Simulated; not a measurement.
# CuNi5: a trial structure relaxed

Aim: relax a trial structure of CuNi5 and see where it ends.

Computed with an electronic-structure code (DFT PBE, scalar-relativistic, plane waves, PAW, unless a step's input says otherwise).

1 further run of the same task is left out (set aside as unsound or not needed).

**1. The system as given**

Symmetry: P4/mmm, No. 123, tetragonal system. The conventional cell has a = 2.458 Å, b = 2.458 Å, c = 10.429 Å, α = 90.00°, β = 90.00°, γ = 90.00°. Around Cu (site symmetry 4/mmm) lie 4 Cu at 2.46 Å and 8 Ni at 2.46 Å. Around Ni (site symmetry 4mm) lie 8 Ni at 2.46 Å and 4 Cu at 2.46 Å. Ni (site symmetry 4mm) has 12 Ni at 2.46 Å as nearest neighbours. Ni (site symmetry 4/mmm) is surrounded by 12 Ni at 2.46 Å.

Structure file:

```cif
data_structure
_symmetry_space_group_name_H-M 'P4/mmm'
_symmetry_Int_Tables_number 123
_cell_length_a 2.4581
_cell_length_b 2.4581
_cell_length_c 10.4289
_cell_angle_alpha 90.000
_cell_angle_beta 90.000
_cell_angle_gamma 90.000
_cell_volume 63.02
loop_
_atom_site_label
_atom_site_type_symbol
_atom_site_symmetry_multiplicity
_atom_site_Wyckoff_symbol
_atom_site_fract_x
_atom_site_fract_y
_atom_site_fract_z
_atom_site_occupancy
Cu1 Cu 1 d 0.50000 0.50000 0.50000 1
Ni1 Ni 2 g 0.00000 0.00000 0.66667 1
Ni2 Ni 2 h 0.50000 0.50000 0.83333 1
Ni3 Ni 1 a 0.00000 0.00000 0.00000 1
```

The start is an ordering of an alloy on its end members' structure types: elements ordered on the sites of the Pt type, Cu/Ni on Pt (P4/mmm, No. 123).

**2. The guess as it stands, on a coarse mesh**

Input file input.yaml:

```yaml
crystal:
  lattice:
    - [2.45812219, 0.0, 0.0]
    - [0.0, 2.45812219, 0.0]
    - [0.0, 0.0, 10.4289292]
  atoms:
    - { symbol: Cu, position: [0.5, 0.5, 0.5] }
    - { symbol: Ni, position: [0.0, 0.0, 0.66666667], spin: 2.0 }
    - { symbol: Ni, position: [0.5, 0.5, 0.83333333], spin: 2.0 }
    - { symbol: Ni, position: [0.0, 0.0, 0.0], spin: 2.0 }
    - { symbol: Ni, position: [0.5, 0.5, 0.16666667], spin: 2.0 }
    - { symbol: Ni, position: [0.0, 0.0, 0.33333333], spin: 2.0 }
basis:
  ecutwfc: 420
kpoints:
  mp_grid: { grid: [8, 8, 2] }
hamiltonian:
  xc: pbe
scf:
  occupations: { method: gaussian, width: 0.1 }
  lower_state_search: "off"
output:
  forces: true
  stress: true
  eigenvalues: true
  populations: true
magnetization:
  spin_polarized: true
```

Started as:

```bash
$ dft run input.yaml --threads 1 --pin off --max-ram 2560MiB --backend cpu --events-out ev --progress --plain --runs-dir out
```

Output (excerpt; [...] marks lines left out):

```text
Warning: RAYON_NUM_THREADS=1 ignored (pool sized by the plan → 1); use --threads N
[...]
Pseudopotentials: kind: paw
Pseudopotential: Cu, paw, valence charge 19, recommended cutoff 420 eV (normal), Cu.paw
Pseudopotential: Ni, paw, valence charge 18, recommended cutoff 420 eV (normal), Ni.paw
Functional definition: PBE
[...]
Crystal: 6 atoms, lattice volume = 63.015 Å³
Basis set: ecut = 420 eV, 1195 PW (Γ), exchange–correlation on 36×36×144 points (8 copies of the dense FFT grid, shifted against one another)
Bands: 72, of which v1, the nominal top of the filled ones, is band 55 counted from 1 (54 counted from 0)
Symmetry: 16 space group operations
Space group: P4/mmm (ITA 123), of the structure as read, at distance tolerance 4.0e-5 Å
[...]
  atom   3  Ni     0.00000000     0.00000000    -0.08691601
  atom   4  Ni     0.00000000    -0.00000000     0.00000000
  atom   5  Ni     0.00000000     0.00000000     0.08691601
  atom   6  Ni     0.00000000     0.00000000    -0.48725653
[...]
--- Stress (GPa, compression-positive) ---
       11.287968       0.000000       0.000000
        0.000000      11.287968       0.000000
        0.000000       0.000000       9.968119
  P = ⅓ Tr σ = 10.8480 GPa (108.480 kbar)
--- Band table (eV; the first three rows and the last of 60) ---
[...]
--- Löwdin populations: 6 sites ---
  site symbol       q [e]    m [muB]
     0     Cu     18.7558     0.0346
     1     Ni     17.8206     0.5549
     2     Ni     17.7681     0.7037
     3     Ni     17.7704     0.7327
     4     Ni     17.7681     0.7037
     5     Ni     17.8206     0.5549
  spilling = 0.011893 (of n_electrons = 109.000000)
```

Run time: 22 s. Hardware: 1 thread of Intel Xeon Platinum 8488C (Sapphire Rapids), shared host; peak memory 0.52 GiB.

Per atom:

```csv
atom,moment in the atom's sphere (μB),Löwdin electrons
Cu1,0.03,18.76
Ni2,0.56,17.82
Ni3,0.71,17.77
Ni4,0.74,17.77
Ni5,0.71,17.77
Ni6,0.56,17.82
```

The Löwdin counts miss 1.30 of the 109 electrons, which the atomic orbitals do not span, so they are no charges.

Read-out: pressure 10.8 GPa, largest force 0.49 eV/Å, gap on this mesh none (metal). A cheap, loose relaxation comes first.

**3. Rough relaxation on the coarse mesh**

input.yaml, as its differences from that of step 2:

```diff
@@ -28 +28,6 @@
   spin_polarized: true
+relax:
+  adjacent_minimum: "off"
+  f_tol: 0.04
+  max_steps: 70
+  cell: { stress_tol: 0.4 }
```

Started as:

```bash
$ dft run input.yaml --threads 1 --pin off --max-ram 2560MiB --backend cpu --events-out ev --progress --plain --runs-dir out
```

Output:

```text
Warning: RAYON_NUM_THREADS=1 ignored (pool sized by the plan → 1); use --threads N
Engine: dft, x86_64-unknown-linux-gnu
[... 4 set-up lines as earlier in the session ...]
  parameter kappa = 0.804
  parameter beta = 0.06672455060314922
  exchange = pbe_x(kappa = kappa, mu = beta*pi^2/3)
  correlation = pbe_c(beta = beta)
Crystal: 6 atoms, lattice volume = 63.015 Å³
Basis set: ecut = 420 eV, 1195 PW (Γ), exchange–correlation on 36×36×144 points (8 copies of the dense FFT grid, shifted against one another)
Bands: 72, of which v1, the nominal top of the filled ones, is band 55 counted from 1 (54 counted from 0)
[... 2 set-up lines as earlier in the session ...]
Magnetic group: BNS 123.339 (UNI 999), of the structure as read, at distance tolerance 4.0e-5 Å
k-points: 30 of 128
Non-local potential: Cu, projectors of the file, l = 0: 3, l = 1: 2, l = 2: 3, l = 3: 1
Non-local potential: Ni, projectors of the file, l = 0: 3, l = 1: 2, l = 2: 3, l = 3: 1
PAW form: soft (Blöchl's): semilocal exchange-correlation on the pseudo side does not see the compensation charge
PAW one-centre angular grid: Cu, 590 points (default); XC on 64 Gauss nodes
PAW one-centre angular grid: Ni, 590 points (default); XC on 64 Gauss nodes
Initial density: superposition of atomic densities (chi_scale 0.1, normalization cell)
Starting moments: Σ|m| = 10 μB on 5 of 6 sites
Initial wavefunctions: pseudopotential atomic-orbital guess
Functional: x = pbe(κ = 0.804, μ = 0.2195149727645171), c = pbe(β = 0.06672455060314922)
SCF iter   1: F=—  HF=-35835.109177 eV  |F-HF|=—  |Δ(HF+E_count)|=         —  Δρ=5.44e-1 (↑3.98e-1 ↓5.44e-1)  dr2=7.10e2  dr2_m=2.87e1  M=1.251 μB ∫|m|=1.681 μB  β_m=0.30  ethr=3.10e-3  ⟨swp⟩=5.4  Hψ=13613  notcnv=0  defer=46
preconditioner: auto → Kerker (q_TF=auto, 2.989 Å⁻¹)  [metal: Δε(μ)=0.030 eV  Ē_g=12.310 eV  σ=0.100 eV  W_gap=0.17  n_scr=28 (ndim 8)  ℏωp=36.5 eV  f_vac=0.000  D(μ)=4.27/eV (n_scr^D=38)]
spin=Collinear: Kerker preconditioning applied to the charge; magnetization (m = ρ↑ − ρ↓) channel mixes plain (no charge-response kernel on spin).
SCF iter   2: F=—  HF=-35847.382185 eV  |F-HF|=—  |Δ(HF+E_count)|=    1.23e1  Δρ=2.80e-1 (↑2.80e-1 ↓2.10e-1)  dr2=9.44e1  dr2_m=5.20e0  M=5.562 μB ∫|m|=6.209 μB  β_m=0.30  ethr=3.10e-3  ⟨swp⟩=4.0  Hψ=14332  notcnv=0  defer=565
SCF iter   3: F=—  HF=-35824.902623 eV  |F-HF|=—  |Δ(HF+E_count)|=    2.25e1  Δρ=1.71e-1 (↑1.71e-1 ↓1.39e-1)  dr2=1.79e1  dr2_m=7.16e0  M=4.873 μB ∫|m|=5.607 μB  β_m=0.30  ethr=3.10e-3  ⟨swp⟩=3.1  Hψ=11087  notcnv=0  defer=530
SCF iter   4: F=—  HF=-35822.603144 eV  |F-HF|=—  |Δ(HF+E_count)|=    2.30e0  Δρ=1.59e-1 (↑1.38e-1 ↓1.59e-1)  dr2=2.51e1  dr2_m=8.76e0  M=4.771 μB ∫|m|=5.553 μB  β_m=0.30  ethr=3.10e-3  ⟨swp⟩=3.0  Hψ=9076  notcnv=0  defer=514
SCF iter   5: F=—  HF=-35821.907027 eV  |F-HF|=—  |Δ(HF+E_count)|=   6.96e-1  Δρ=1.27e-1 (↑1.27e-1 ↓1.23e-1)  dr2=3.02e-1  dr2_m=8.88e0  M=4.468 μB ∫|m|=5.404 μB  β_m=0.30  ethr=3.10e-3  ⟨swp⟩=2.0  Hψ=7085  notcnv=0  defer=533
SCF iter   6: F=—  HF=-35822.606823 eV  |F-HF|=—  |Δ(HF+E_count)|=   7.00e-1  Δρ=1.10e-1 (↑9.95e-2 ↓1.10e-1)  dr2=5.83e-1  dr2_m=6.18e0  M=3.925 μB ∫|m|=4.889 μB  β_m=0.30  ethr=2.77e-4  ⟨swp⟩=2.1  Hψ=6417  notcnv=0  defer=516
SCF iter   7: F=—  HF=-35823.005501 eV  |F-HF|=—  |Δ(HF+E_count)|=   3.99e-1  Δρ=8.82e-2 (↑7.94e-2 ↓8.82e-2)  dr2=1.34e-1  dr2_m=4.01e0  M=3.567 μB ∫|m|=4.533 μB  β_m=0.30  ethr=2.77e-4  ⟨swp⟩=2.0  Hψ=4830  notcnv=0  defer=516
SCF iter   8: F=—  HF=-35823.278840 eV  |F-HF|=—  |Δ(HF+E_count)|=   2.73e-1  Δρ=6.52e-2 (↑6.52e-2 ↓6.41e-2)  dr2=1.95e-1  dr2_m=2.35e0  M=3.450 μB ∫|m|=4.342 μB  β_m=0.30  ethr=1.23e-4  ⟨swp⟩=2.0  Hψ=6422  notcnv=0  defer=516
Mixer restart at iter 8: flushing history
spin-set hold released at iteration 8 (the charge has settled, or the pull on large starting moments outlasts its swing): the magnetisation degrees of freedom join the quasi-Newton model from the next iteration; the mixer history was flushed
SCF iter   9: F=—  HF=-35823.403678 eV  |F-HF|=—  |Δ(HF+E_count)|=   1.25e-1  Δρ=5.39e-2 (↑4.63e-2 ↓5.39e-2)  dr2=2.40e-1  dr2_m=1.41e0  M=3.367 μB ∫|m|=4.175 μB  β_m=0.65  ethr=1.23e-4  ⟨swp⟩=2.0  Hψ=6782  notcnv=0  defer=531
SCF iter  10: F=—  HF=-35824.137259 eV  |F-HF|=—  |Δ(HF+E_count)|=   7.34e-1  Δρ=1.49e-1 (↑4.12e-2 ↓1.49e-1)  dr2=3.09e1  dr2_m=2.35e0  M=3.332 μB ∫|m|=3.948 μB  β_m=0.34  ethr=1.23e-4  ⟨swp⟩=2.8  Hψ=8128  notcnv=0  defer=534  recentre
SCF iter  11: F=—  HF=-35823.654805 eV  |F-HF|=—  |Δ(HF+E_count)|=   4.82e-1  Δρ=2.94e-2 (↑2.94e-2 ↓2.61e-2)  dr2=1.18e0  dr2_m=1.84e-1  M=3.351 μB ∫|m|=3.954 μB  β_m=0.35  ethr=1.23e-4  ⟨swp⟩=2.3  Hψ=8574  notcnv=0  defer=540
SCF iter  12: F=—  HF=-35823.580231 eV  |F-HF|=—  |Δ(HF+E_count)|=   7.46e-2  Δρ=9.59e-3 (↑4.43e-3 ↓9.59e-3)  dr2=1.22e-1  dr2_m=1.14e-2  M=3.152 μB ∫|m|=3.640 μB  β_m=0.29  ethr=1.23e-4  ⟨swp⟩=2.0  Hψ=7726  notcnv=0  defer=540
SCF iter  13: F=—  HF=-35823.578359 eV  |F-HF|=—  |Δ(HF+E_count)|=   1.87e-3  Δρ=5.91e-3 (↑2.62e-3 ↓5.91e-3)  dr2=6.57e-2  dr2_m=5.61e-3  M=3.144 μB ∫|m|=3.617 μB  β_m=0.33  ethr=1.12e-4  ⟨swp⟩=1.3  Hψ=4826  notcnv=0  defer=540
SCF iter  14: F=—  HF=-35823.578675 eV  |F-HF|=—  |Δ(HF+E_count)|=   3.16e-4  Δρ=2.17e-3 (↑1.66e-3 ↓2.17e-3)  dr2=2.07e-2  dr2_m=8.06e-4  M=3.135 μB ∫|m|=3.581 μB  β_m=0.41  ethr=6.03e-5  ⟨swp⟩=1.0  Hψ=3780  notcnv=0  defer=540
SCF iter  15: F=—  HF=-35823.578723 eV  |F-HF|=—  |Δ(HF+E_count)|=   4.87e-5  Δρ=1.26e-3 (↑5.57e-4 ↓1.26e-3)  dr2=6.40e-4  dr2_m=3.43e-4  M=3.141 μB ∫|m|=3.552 μB  β_m=0.71  ethr=1.90e-5  ⟨swp⟩=1.0  Hψ=3781  notcnv=0  defer=540
SCF iter  16: F=—  HF=-35823.579120 eV  |F-HF|=—  |Δ(HF+E_count)|=   3.97e-4  Δρ=1.13e-3 (↑5.94e-4 ↓1.13e-3)  dr2=7.40e-4  dr2_m=1.52e-4  M=3.151 μB ∫|m|=3.562 μB  β_m=0.59  ethr=5.87e-7  ⟨swp⟩=2.0  Hψ=6411  notcnv=0  defer=540
SCF iter  17: F=—  HF=-35823.578983 eV  |F-HF|=—  |Δ(HF+E_count)|=   1.37e-4  Δρ=4.75e-4 (↑4.75e-4 ↓4.53e-4)  dr2=1.84e-4  dr2_m=8.71e-5  M=3.149 μB ∫|m|=3.559 μB  β_m=0.62  ethr=5.87e-7  ⟨swp⟩=2.1  Hψ=5869  notcnv=0  defer=540
SCF iter  18: F=—  HF=-35823.579053 eV  |F-HF|=—  |Δ(HF+E_count)|=   6.99e-5  Δρ=1.49e-3 (↑2.79e-4 ↓1.49e-3)  dr2=2.80e-3  dr2_m=2.32e-4  M=3.144 μB ∫|m|=3.549 μB  β_m=0.40  ethr=1.69e-7  ⟨swp⟩=2.1  Hψ=5548  notcnv=0  defer=540  recentre
SCF iter  19: F=—  HF=-35823.578997 eV  |F-HF|=—  |Δ(HF+E_count)|=   5.55e-5  Δρ=2.49e-4 (↑1.51e-4 ↓2.49e-4)  dr2=8.10e-5  dr2_m=1.21e-5  M=3.145 μB ∫|m|=3.551 μB  β_m=0.64  ethr=1.69e-7  ⟨swp⟩=2.0  Hψ=4942  notcnv=0  defer=540
SCF iter  20: F=—  HF=-35823.578979 eV  |F-HF|=—  |Δ(HF+E_count)|=   1.87e-5  Δρ=1.41e-4 (↑3.27e-5 ↓1.41e-4)  dr2=1.80e-5  dr2_m=3.73e-6  M=3.144 μB ∫|m|=3.548 μB  β_m=0.80  ethr=7.43e-8  ⟨swp⟩=2.0  Hψ=4403  notcnv=0  defer=540
SCF iter  21: F=—  HF=-35823.578986 eV  |F-HF|=—  |Δ(HF+E_count)|=   7.62e-6  Δρ=3.17e-4 (↑1.61e-4 ↓3.17e-4)  dr2=1.09e-4  dr2_m=6.84e-6  M=3.143 μB ∫|m|=3.547 μB  β_m=0.55  ethr=1.65e-8  ⟨swp⟩=2.0  Hψ=6870  notcnv=0  defer=540  recentre
SCF iter  22: F=—  HF=-35823.578980 eV  |F-HF|=—  |Δ(HF+E_count)|=   5.92e-6  Δρ=1.84e-4 (↑6.27e-5 ↓1.84e-4)  dr2=2.98e-5  dr2_m=2.84e-6  M=3.143 μB ∫|m|=3.547 μB  β_m=0.37  ethr=1.65e-8  ⟨swp⟩=2.0  Hψ=5466  notcnv=0  defer=540
SCF iter  23: F=—  HF=-35823.578979 eV  |F-HF|=—  |Δ(HF+E_count)|=   1.34e-6  Δρ=4.50e-5 (↑9.19e-6 ↓4.50e-5)  dr2=3.42e-6  dr2_m=2.66e-7  M=3.143 μB ∫|m|=3.547 μB  β_m=0.44  ethr=1.65e-8  ⟨swp⟩=1.2  Hψ=3878  notcnv=0  defer=540
SCF iter  24: F=—  HF=-35823.578979 eV  |F-HF|=—  |Δ(HF+E_count)|=   7.84e-8  Δρ=2.11e-5 (↑4.09e-6 ↓2.11e-5)  dr2=1.02e-6  dr2_m=5.40e-8  M=3.143 μB ∫|m|=3.548 μB  β_m=0.34  ethr=3.14e-9  ⟨swp⟩=1.0  Hψ=3782  notcnv=0  defer=540
SCF iter  25: F=—  HF=-35823.578979 eV  |F-HF|=—  |Δ(HF+E_count)|=   1.32e-9  Δρ=6.15e-6 (↑2.11e-6 ↓6.15e-6)  dr2=1.53e-7  dr2_m=5.24e-9  M=3.143 μB ∫|m|=3.548 μB  β_m=0.31  ethr=9.38e-10  ⟨swp⟩=1.0  Hψ=3780  notcnv=0  defer=540
SCF iter  26: F=-35823.578979 eV  HF=-35823.578979 eV  |F-HF|=2.72e-8  |Δ(HF+E_count)|=  2.26e-10  Δρ=3.26e-6 (↑1.35e-6 ↓3.26e-6)  dr2=2.87e-8  dr2_m=7.12e-10  M=3.143 μB ∫|m|=3.548 μB  ethr=9.17e-11  ⟨swp⟩=9.8  Hψ=18597  notcnv=0
SCF 1 converged in 26 iterations: F = -35823.578979 eV  dr2 = 2.87e-8
relax step   1: F+E_penalty+E_count = -35823.57897905 eV  Δ(F+E_penalty+E_count) = +0.000e0 eV  max|allowed force component| = 4.873e-1 eV/Å  Δτ_max = 0.0000 Å  P = +10.848 GPa  Ω = 63.015 Å³  (26 SCF iters, dr2 threshold 1.00e-7 eV, accepted)
[... 27 lines left out ...]
relax step   2: F+E_penalty+E_count = -35823.66989295 eV  Δ(F+E_penalty+E_count) = -9.091e-2 eV  max|allowed force component| = 3.105e-1 eV/Å  Δτ_max = 0.0188 Å  P = +5.430 GPa  Ω = 64.544 Å³  energy of the carried Pulay correction = -7.756e-4 eV  (16 SCF iters, dr2 threshold 6.00e-7 eV, accepted)
[... 26 lines left out ...]
relax step   3: F+E_penalty+E_count = -35823.70915253 eV  Δ(F+E_penalty+E_count) = -3.926e-2 eV  max|allowed force component| = 7.620e-2 eV/Å  Δτ_max = 0.0292 Å  P = +0.483 GPa  Ω = 66.180 Å³  energy of the carried Pulay correction = -1.585e-3 eV  (18 SCF iters, dr2 threshold 6.00e-7 eV, accepted)
[... 21 lines left out ...]
relax step   4: F+E_penalty+E_count = -35823.71000489 eV  Δ(F+E_penalty+E_count) = -8.524e-4 eV  max|allowed force component| = 7.843e-3 eV/Å  Δτ_max = 0.0099 Å  P = +0.026 GPa  Ω = 66.363 Å³  energy of the carried Pulay correction = -1.675e-3 eV  (15 SCF iters, dr2 threshold 5.96e-7 eV, accepted)
[... 15 lines left out ...]
relax step   5: F+E_penalty+E_count = -35823.71131427 eV  Δ(F+E_penalty+E_count) = -1.309e-3 eV  max|allowed force component| = 7.844e-3 eV/Å  Δτ_max = 0.0000 Å  P = +0.002 GPa  Ω = 66.363 Å³  stress off target by 8.08e-2 GPa  SCF on the basis re-selected at this cell (its energy is not comparable with the rows above)  (10 SCF iters)
basis re-selected at this cell: Δ(F+E_penalty+E_count) = -1.309e-3 eV, ΔP = -0.024 GPa vs the last step (what re-selecting the basis moved, of the pressure what is left beyond the Pulay correction that the steps carried, after the strain that the cell walked since its last selection, with what the two solves' SCF thresholds leave and, on support functions, any second-order correction that the steps lacked; it is no measure of the basis error at this ecutwfc). This SCF's stress stands 8.08e-2 GPa from its target on what of the cell is left free (relax.cell.stress_tol is 4.00e-1 GPa) and its largest allowed force component is 7.84e-3 eV/Å (relax.f_tol is 4.00e-2 eV/Å): within both
SCF converged after 10 iterations
Magnetization: 3.2132 μB (56.1066 up, 52.8934 down)
Absolute magnetization: 3.6688 μB (∫|ρ↑−ρ↓|, with the PAW one-centre terms)
Spin contamination: 0.0467 ħ² per cell (⟨S²⟩ above its minimum at these occupations)
Per-site moments (μB) at R_I (Å): [(0.02124115185087658, 1.0336329760709935), (0.5923599598146141, 1.018418906461198), (0.7239434721178127, 1.018418906461198), (0.7462317670553759, 1.0258455371719668), (0.7239434721178123, 1.0184189064611977), (0.5923599598146136, 1.0184189064611977)]
Free energy (F): -35823.711314 eV
Harris-Foulkes:  -35823.711314 eV  (|F-HF|=1.46e-10)
Internal energy: -35823.660626 eV  (E = F + TS)
E sigma→0 (E₀):  -35823.685970 eV
Entropy (-TS):   -0.050688 eV (-8.448 meV/atom)
Fermi energy:    17.794390 eV
--- Per-component energies (eV) ---
  E_band       = -1786.985905
  E_kinetic    = 1710.131355
  E_local      = -21262.043427  (includes V_loc(G=0)·N_el)
  E_nonlocal   = 3567.199794
  E_hartree    = 8968.014166
  E_xc         = -513.452847
  E_vxc        = -662.177966  (∫ρ·V_xc dr)
  E_paw        = -9810.594624  (= ΣΔE_a)
  E_vpaw       = -3076.126105  (= ΣTr[D̂ρ^β])
  E_aug_tail   = 0.002545  (compensation charges beyond the density's cutoff)
  E_ewald      = -18482.917588
  E_smearing   = -0.050688  (= −TS)
  E_closure    = -0.000000  (closes the sum)
  Σ components = -35823.711314   (vs F -35823.711314, Δ=0.00e0)
--- Forces (eV/Å), atoms counted from 1 ---
  atom   1  Cu     0.00000000     0.00000000     0.00000000
  atom   2  Ni     0.00000000     0.00000000    -0.00784385
  atom   3  Ni     0.00000000     0.00000000     0.00729779
  atom   4  Ni     0.00000000     0.00000000     0.00000000
  atom   5  Ni     0.00000000     0.00000000    -0.00729779
  atom   6  Ni     0.00000000     0.00000000     0.00784385
  max |Σ_I F_I| component: 6.31e-30 eV/Å
--- Stress (GPa, compression-positive) ---
       -0.036997       0.000000       0.000000
        0.000000      -0.036997       0.000000
        0.000000       0.000000       0.080821
  P = ⅓ Tr σ = 0.0023 GPa (0.023 kbar)
--- Band table (eV; the first three rows and the last of 60) ---
  k-point 0 ↑: bands = ["-94.6641", "-85.9455", "-85.9202", "-85.9104", "-85.5713", "-85.5713", "-52.0385", "-51.9897", "-51.9897", "-46.3892", "-46.3133", "-46.2789", "-46.2789", "-46.2473", "-46.2424", "-46.2424", "-46.2185", "-46.2185", "-45.9201", "-45.9201", "-45.9200", "-45.9200", "-45.9162", "-45.9150", "8.7124", "10.0592", "10.1454", "12.7922", "12.9074", "13.1523", "13.5863", "13.9348", "14.0470", "14.7729", "15.0510", "15.2629", "15.2629", "15.3850", "15.5204", "15.5204", "15.7554", "15.7660", "15.7660", "16.0596", "16.2857", "16.3901", "16.4871", "16.5235", "16.5235", "16.5415", "16.6769", "16.7665", "16.8438", "16.8438", "16.9534", "17.1838", "17.2504", "17.2819", "17.2819", "20.1793", "26.6956", "32.1840", "32.1840", "33.0075", "33.3769", "34.2006", "34.2006", "34.3228", "34.3228", "36.8845", "37.3263", "37.5716"]
[... 3 lines left out ...]
--- Relaxed structure (4 steps of the walk, 4 accepted, 1 SCFs on fresh bases) ---
  F+E_penalty+E_count = -35823.71131427 eV   max|allowed force component| = 7.844e-3 eV/Å   (the final SCF, on the basis selected at the relaxed cell)
  cell:  # Å, volume = 66.3627 Å³
    - [2.505776911687257, -2.9741879542742713e-35, 0.0]
    - [-2.9741879542742713e-35, 2.505776911687257, 0.0]
    - [0.0, 0.0, 10.569126611681922]
  atoms:
    - { symbol: Cu, position: [0.5, 0.5, 0.49999999999999994] }
    - { symbol: Ni, position: [1.8363197425745477e-35, -2.218886355610912e-36, 0.672220056262832] }
    - { symbol: Ni, position: [0.5, 0.5, 0.8348916266306842] }
    - { symbol: Ni, position: [-1.1630025036305471e-35, -7.651332260727289e-38, 0.0] }
    - { symbol: Ni, position: [0.5, 0.5, 0.16510837336931566] }
    - { symbol: Ni, position: [3.672639485149096e-36, 2.2953996782181847e-37, 0.3277799437371678] }
--- Löwdin populations: 6 sites ---
  site symbol       q [e]    m [muB]
     0     Cu     18.7723     0.0259
     1     Ni     17.8129     0.5866
     2     Ni     17.7673     0.7151
     3     Ni     17.7720     0.7375
     4     Ni     17.7673     0.7151
     5     Ni     17.8129     0.5866
  spilling = 0.011884 (of n_electrons = 109.000000)
```

Wall time 82 s (1 thread of Intel Xeon Platinum 8488C (Sapphire Rapids), shared host); peak memory 0.57 GiB.

Step by step:

| step | energy from step 1 (eV/cell) | largest force component (eV/Å) | pressure (GPa) | volume (Å³) |
| --- | --- | --- | --- | --- |
| 1 | 0.0000 | 0.4873 | 10.85 | 63.02 |
| 2 | -0.0909 | 0.3105 | 5.43 | 64.54 |
| 3 | -0.1302 | 0.0762 | 0.48 | 66.18 |
| 4 | -0.1310 | 0.0078 | 0.03 | 66.36 |
| 5 | -0.1323 | 0.0078 | 0.00 | 66.36 |

Step 1 is the start. Step 5 repeats the geometry before it on a plane-wave basis chosen anew for that cell, so its energy need not be comparable with the rows above.

|  | before | after | change |
| --- | --- | --- | --- |
| a (Å) | 2.458 | 2.506 | +1.9 % |
| b (Å) | 2.458 | 2.506 | +1.9 % |
| c (Å) | 10.429 | 10.569 | +1.3 % |
| volume (Å³/atom) | 10.50 | 11.06 | +5.3 % |
| shortest distance (Å) | 2.458 | 2.469 | +0.4 % |
| space group (0.01 Å) | P4/mmm | P4/mmm | same |

Forces and stress were held to the start's 16 operations: a distortion of lower symmetry was not tested.

Site by site:

```csv
atom,moment in the atom's sphere (μB),Löwdin electrons
Cu1,0.02,18.77
Ni2,0.59,17.81
Ni3,0.72,17.77
Ni4,0.75,17.77
Ni5,0.72,17.77
Ni6,0.59,17.81
```

The Löwdin counts miss 1.30 of the 109 electrons, which the atomic orbitals do not span, so they are no charges.

(Part 1 of 3 ends here.)
